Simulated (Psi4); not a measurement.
# InSiNH6 (SMILES N[SiH2][InH2]) at TPSS/def2-SVP (core potential)

What is the vertical singlet–triplet gap of InSiNH6 at TPSS/def2-SVP (core potential)? 

Program for the calculation: Psi4 1.11.

2 further runs of the same task are left out: 2 set aside as unsound or not needed. Runs told in other sessions of the task aren't counted.

### Step 1. Starting point

The species is InSiNH6 (9 atoms), meant as a singlet with charge 0. SMILES: `N[SiH2][InH2]`. Geometry: relaxed at PBE0-D4/def2-TZVP. This is one conformer, not always the lowest.

Bond lengths: N1–Si2 1.729 Å, Si2–In3 2.572 Å, N1–H4 1.007 Å, N1–H5 1.008 Å, Si2–H6 1.491 Å, Si2–H7 1.501 Å, In3–H8 1.735 Å, In3–H9 1.730 Å. Some angles: N1–Si2–In3 109.0°, N1–Si2–H6 107.5°, N1–Si2–H7 115.0°, In3–Si2–H6 111.6°, In3–Si2–H7 108.8°, Si2–N1–H4 119.3°, Si2–N1–H5 120.1°, Si2–In3–H8 120.6°, Si2–In3–H9 122.7°, H6–Si2–H7 104.9°.

### Step 2. The energy at TPSS/def2-SVP (core potential)

File h6innsi_ase.py:

```python
import numpy as np
from ase.calculators.psi4 import Psi4
from ase import Atoms

atoms = Atoms(['N', 'Si', 'In', 'H', 'H', 'H', 'H', 'H', 'H'], positions=[
    [-0.891500, 0.591400, -1.336400],
    [0.373800, 0.744000, -0.168700],
    [0.267200, -1.255400, 1.446100],
    [-1.095600, -0.314200, -1.726600],
    [-1.035700, 1.316000, -2.022500],
    [0.170000, 2.036500, 0.545200],
    [1.758900, 0.832100, -0.740700],
    [-0.551200, -2.716800, 0.991900],
    [1.004100, -1.233700, 3.011600],
])
calc = Psi4(atoms=atoms, method='tpss', basis='def2-SVP', memory='2200MB', num_threads=1, charge=0, multiplicity=1, label='psi4-calc', reference='rks')
calc.psi4.set_options({'puream': True, 'e_convergence': 1e-09, 'd_convergence': 1e-08, 'scf_type': 'pk', 'dft_radial_points': 99, 'dft_spherical_points': 590})
atoms.calc = calc

print(f'energy: {atoms.get_potential_energy():.6f} eV')
```

On the command line:

```
$ python h6innsi_ase.py
```

psi4-calc.dat:

```text
[...]
    !!!  WARNING: ECP capability is in beta. Please check occupations closely.  !!!
[...]
  Running in c1 symmetry.
[...]
  Nuclear repulsion =  171.526686821222199
[...]
  Multiplicity = 1
[...]
  Nalpha       = 24
  Nbeta        = 24
[...]
    Number of basis functions: 88
[...]
   @RKS iter   1:  -537.47927435689996   -7.91950e-01   9.24751e-03 DIIS/ADIIS
[...]
   @RKS iter  12:  -537.79438674221285   -1.26192e-11   7.09235e-09 DIIS
[...]
    Orbital Energies [Eh]
    ---------------------
    Doubly Occupied:
       1A    -65.669770     2A    -14.092418     3A     -5.112951
       4A     -4.510355     5A     -3.492140     6A     -3.491310
       7A     -3.490642     8A     -2.950555     9A     -2.937789
      10A     -2.937217    11A     -0.776122    12A     -0.694749
      13A     -0.688727    14A     -0.687623    15A     -0.684893
      16A     -0.681805    17A     -0.482831    18A     -0.445138
      19A     -0.378152    20A     -0.353593    21A     -0.311719
      22A     -0.255937    23A     -0.233640    24A     -0.208865
[...]
  @RKS Final Energy:  -537.79438674221285
   => Energetics <=
    Nuclear Repulsion Energy =            171.5266868212221993
    One-Electron Energy =               -1155.6398515915484495
    Two-Electron Energy =                 493.0537952792856231
    DFT Exchange-Correlation Energy =     -46.7350172511722448
    Empirical Dispersion Energy =           0.0000000000000000
    VV10 Nonlocal Energy =                  0.0000000000000000
    Total Energy =                       -537.7943867422128505
[...]
 Multipole Moments:
 ------------------------------------------------------------------------------------
     Multipole            Electronic (a.u.)      Nuclear  (a.u.)        Total (a.u.)
 ------------------------------------------------------------------------------------
 L = 1.  Multiply by 2.5417464519 to convert [e a0] to [Debye]
 Dipole X            :          6.7727784           -6.9317618           -0.1589834
 Dipole Y            :        -41.6617239           41.6890252            0.0273013
 Dipole Z            :         43.5567636          -44.1356534           -0.5788897
 Magnitude           :                                                    0.6009446
[...]
```

On the terminal:

```text
energy: -14634.130659 eV
```

Run time: 31 s. Hardware: 1 thread of Intel Xeon 6975P-C (Granite Rapids), shared host; peak memory 1.2 GiB.

### Step 3. The triplet: energy and gradient at UTPSS/def2-SVP (core potential)

File input.in:

```
memory 2200 mb

molecule system {
  0 3
  N     -0.891500     0.591400    -1.336400
  Si     0.373800     0.744000    -0.168700
  In     0.267200    -1.255400     1.446100
  H     -1.095600    -0.314200    -1.726600
  H     -1.035700     1.316000    -2.022500
  H      0.170000     2.036500     0.545200
  H      1.758900     0.832100    -0.740700
  H     -0.551200    -2.716800     0.991900
  H      1.004100    -1.233700     3.011600
  symmetry c1
  no_reorient
  no_com
}

set reference uks
set puream true
set e_convergence 1e-09
set d_convergence 1e-08
set scf_type pk
set dft_radial_points 99
set dft_spherical_points 590
set maxiter 100

e, wfn = gradient("tpss/def2-SVP", return_wfn=True)
oeprop(wfn, "LOWDIN_CHARGES", "QUADRUPOLE", "DIPOLE", title="TPSS")
```

On the command line:

```
$ psi4 -i input.in -o input.out -n 1
```

input.out, shortened:

```text
[...]
    !!!  WARNING: ECP capability is in beta. Please check occupations closely.  !!!
[...]
  Running in c1 symmetry.
[...]
  Nuclear repulsion =  171.526686821222199
[...]
  Multiplicity = 3
[...]
  Nalpha       = 25
  Nbeta        = 23
[...]
    Number of basis functions: 88
[...]
   @UKS iter   1:  -537.37423212453882   -6.80190e-01   9.03602e-03 ADIIS/DIIS
[...]
   @UKS iter  18:  -537.67373422718117   -3.29692e-12   5.45256e-09 DIIS
[...]
   @S^2 Observed:                2.003155778E+00
[...]
  @UKS Final Energy:  -537.67373422718117
   => Energetics <=
    Nuclear Repulsion Energy =            171.5266868212221993
    One-Electron Energy =               -1154.5629490876333421
    Two-Electron Energy =                 492.0121574483146674
    DFT Exchange-Correlation Energy =     -46.6496294090847172
    Empirical Dispersion Energy =           0.0000000000000000
    VV10 Nonlocal Energy =                  0.0000000000000000
    Total Energy =                       -537.6737342271811713
  UHF NO Occupations:
  HONO-2 :   23  A 1.9994556
  HONO-1 :   24  A 1.0000000
[...]
  -Total Gradient:
     Atom            X                  Y                   Z
    ------   -----------------  -----------------  -----------------
       1       -0.008143970495     0.005895349065    -0.006654915131
       2        0.000042105587    -0.018609887729     0.001078707441
       3        0.002649888638     0.020966700094    -0.018256344889
       4        0.000738893498     0.011901048045     0.007531775806
       5        0.009131420157    -0.012810629541     0.003941044871
       6       -0.000547870688    -0.000865598457    -0.000765148652
       7       -0.002471671369     0.007130041926     0.001164959645
       8        0.003324822300    -0.003160520189     0.011214023085
       9       -0.004714242452    -0.010439534514     0.000740203936
[...]
 Multipole Moments:
 ------------------------------------------------------------------------------------
[...]
```

Run time: 74 s. Hardware: 1 thread of Intel Xeon 6975P-C (Granite Rapids), shared host; peak memory 1.2 GiB.

### Step 4. Results

Level: TPSS/def2-SVP (core potential).

| quantity | value |
| --- | --- |
| singlet: total energy | -537.79439 Eh |
| singlet: dipole moment | 1.53 D |
| singlet: HOMO energy | -5.68 eV |
| singlet: LUMO energy | -2.47 eV |
| singlet: HOMO–LUMO gap | 3.22 eV |
| triplet: total energy | -537.67373 Eh |
| triplet: dipole moment | 4.80 D |
| triplet: HOMO energy (highest over α and β) | -2.92 eV |
| triplet: ⟨S²⟩ | 2.003 |
| triplet: largest force on an atom | 1.436 eV/Å |
| vertical energy of the triplet above the singlet | 3.283 eV |

**Reading.** At this shape the triplet lies 3.28 eV (317 kJ/mol) above the singlet.
